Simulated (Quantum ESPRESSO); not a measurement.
Mo:

```xyz
1
Lattice="-1.4400 1.4400 1.4400 1.4400 -1.4400 1.4400 1.4400 1.4400 -1.4400" Properties=species:S:1:pos:R:3 pbc="T T T"
Mo    0.0000    0.0000    0.0000
```

The cell was built by a generator and needn't be a form met in nature.

Base run:

| Quantity | Value |
| --- | --- |
| Program | Quantum ESPRESSO 7.5 |
| Functional | PBE |
| Potentials or basis | GBRV 1.5 PBE |
| Cutoff | 612 eV |
| Density cutoff | 4898 eV |
| k mesh | 18 × 18 × 18 |
| Occupations | methfessel-paxton, width 0.1 eV |
| Spin | no spin polarisation |

Its results: band gap on the k mesh none (metal or under the smearing width); pressure 125.8 GPa.

Task: The run is repeated on the same cell with these changes: functional from PBE to PBEsol; potentials or basis from GBRV 1.5 PBE to GBRV 1.5 PBEsol. What comes out?

Result: Band gap on the k mesh none (metal or under the smearing width); pressure 113.6 GPa.

Caveats: the pressure on the cell as given is tens of GPa.

Wall-clock times: PBE single point, 11 s on one thread of Intel Xeon 6975P-C (Granite Rapids); PBEsol single point, 35 s on one thread of AMD EPYC 7571. Launch command: `OMP_NUM_THREADS=1 pw.x -in pw.in > pw.out`. This isn't a like-for-like benchmark. The hosts were shared, so the times are rough.
